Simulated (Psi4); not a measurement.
**NaBr (SMILES [Na][Br]) at HF/def2-SVP (sweep point 2)**

Aim: the energy change on altering one bond length of NaBr at HF/def2-SVP (sweep point 2), from 2 runs. 

The calculation is run with Psi4 1.11.

### Step 1. The molecule

NaBr has 2 atoms, charge 0, and is taken as a singlet. SMILES: `[Na][Br]`. The shape is that of a PBE0-D4/def2-TZVP optimisation.

Bond lengths: Na1–Br2 2.507 Å.

### Step 2. The energy at HF/def2-SVP (sweep point 2)

input.inp reads:

```
memory 1.6 GB

molecule mol {
  0 1
  Na     1.067110    -0.379380     0.537360
  Br    -1.067110     0.379380    -0.537360
  symmetry c1
}

set basis def2-SVP
set reference rhf
set puream true
set scf_type pk

energy("scf")
```

Started as:

```
$ psi4 -i input.inp -o input.out -n 1
```

input.out:

```text
[...]
  Running in c1 symmetry.
[...]
  Nuclear repulsion =   81.261959260460401
[...]
  Multiplicity = 1
[...]
  Nalpha       = 23
  Nbeta        = 23
[...]
    Number of basis functions: 47
[...]
   @RHF iter   1: -2733.71420171751470   -1.84661e+00   2.38929e-02 DIIS/ADIIS
[...]
   @RHF iter   7: -2733.97790052823393   -5.00545e-08   6.85423e-07 DIIS
[...]
    Orbital Energies [Eh]
    ---------------------
    Doubly Occupied:
       1A   -489.850987     2A    -65.018859     3A    -58.390205
       4A    -58.390036     5A    -58.390036     6A    -40.510049
       7A     -9.708905     8A     -7.320991     9A     -7.319403
      10A     -7.319403    11A     -3.062210    12A     -3.061654
      13A     -3.061654    14A     -3.060258    15A     -3.060258
      16A     -2.834060    17A     -1.557928    18A     -1.557928
      19A     -1.557073    20A     -0.871568    21A     -0.339224
      22A     -0.321260    23A     -0.321260
[...]
  @RHF Final Energy: -2733.97790052823393
   => Energetics <=
    Nuclear Repulsion Energy =             81.2619592604604009
    One-Electron Energy =               -3976.7092678599838109
    Two-Electron Energy =                1161.4694080712893083
    Total Energy =                      -2733.9779005282339313
[...]
 Multipole Moments:
 ------------------------------------------------------------------------------------
     Multipole            Electronic (a.u.)      Nuclear  (a.u.)        Total (a.u.)
 ------------------------------------------------------------------------------------
 L = 1.  Multiply by 2.5417464519 to convert [e a0] to [Debye]
 Dipole X            :          0.0000000            0.0000000            0.0000000
 Dipole Y            :          0.0000000            0.0000000            0.0000000
 Dipole Z            :          0.7054346            2.9502806            3.6557153
 Magnitude           :                                                    3.6557153
[...]
```

It took 2.5 s on 1 thread of Intel Xeon at 2.70GHz, shared host; peak memory 0.21 GiB.

### Step 3. The distorted shape

input.in reads:

```
memory 1600 MB

molecule mol {
  0 1
  Na     2.774477    -0.986385     1.397132
  Br    -1.067110     0.379380    -0.537360
  symmetry c1
}

set {
  basis def2-SVP
  puream true
  scf_type pk
}

e = energy("hf")
```

Started as:

```
$ psi4 -i input.in -o input.out -n 1
```

input.out:

```text
[...]
  Running in c1 symmetry.
[...]
  Nuclear repulsion =   45.145635802234565
[...]
  Multiplicity = 1
[...]
  Nalpha       = 23
  Nbeta        = 23
[...]
    Number of basis functions: 47
[...]
   @RHF iter   1: -2733.61446215441447   -1.90461e+00   2.41288e-02 DIIS/ADIIS
[...]
   @RHF iter   8: -2733.89470535140936   -8.30391e-08   8.71398e-07 DIIS
[...]
    Orbital Energies [Eh]
    ---------------------
    Doubly Occupied:
       1A   -489.771518     2A    -64.938627     3A    -58.310243
       4A    -58.309804     5A    -58.309804     6A    -40.628610
       7A     -9.627747     8A     -7.240176     9A     -7.238027
      10A     -7.238027    11A     -2.981779    12A     -2.980952
      13A     -2.980952    14A     -2.978475    15A     -2.978475
      16A     -2.942697    17A     -1.667268    18A     -1.667268
      19A     -1.666136    20A     -0.785071    21A     -0.242596
      22A     -0.242596    23A     -0.239422
[...]
  @RHF Final Energy: -2733.89470535140936
   => Energetics <=
    Nuclear Repulsion Energy =             45.1456358022345654
    One-Electron Energy =               -3906.1480259874597323
    Two-Electron Energy =                1127.1076848338157106
    Total Energy =                      -2733.8947053514093568
[...]
 Multipole Moments:
 ------------------------------------------------------------------------------------
     Multipole            Electronic (a.u.)      Nuclear  (a.u.)        Total (a.u.)
 ------------------------------------------------------------------------------------
 L = 1.  Multiply by 2.5417464519 to convert [e a0] to [Debye]
 Dipole X            :          0.0000000            0.0000000            0.0000000
 Dipole Y            :         -0.0000000            0.0000000           -0.0000000
 Dipole Z            :          2.2129137            5.3104930            7.5234067
 Magnitude           :                                                    7.5234067
[...]
```

It took 2.5 s on 1 thread of Intel Xeon at 2.70GHz, shared host; peak memory 0.21 GiB.

### Step 4. Summary of results

Level: HF/def2-SVP (sweep point 2).

| quantity | value |
| --- | --- |
| first shape: total energy | -2733.97790 Eh |
| first shape: dipole moment | 9.29 D |
| first shape: HOMO energy | -8.74 eV |
| first shape: LUMO energy | -0.32 eV |
| first shape: HOMO–LUMO gap | 8.42 eV |
| distorted shape: total energy | -2733.89471 Eh |
| distorted shape: dipole moment | 19.12 D |
| distorted shape: HOMO energy | -6.51 eV |
| distorted shape: LUMO energy | -1.70 eV |
| distorted shape: HOMO–LUMO gap | 4.81 eV |
| energy change with the Na1–Br2 bond stretched from 2.507 to 4.513 Å | 2.264 eV |

With the Na1–Br2 bond stretched from 2.507 to 4.513 Å the energy rises by 2.26 eV (218 kJ/mol). The first shape isn't relaxed at this level, so the change isn't measured from a minimum.
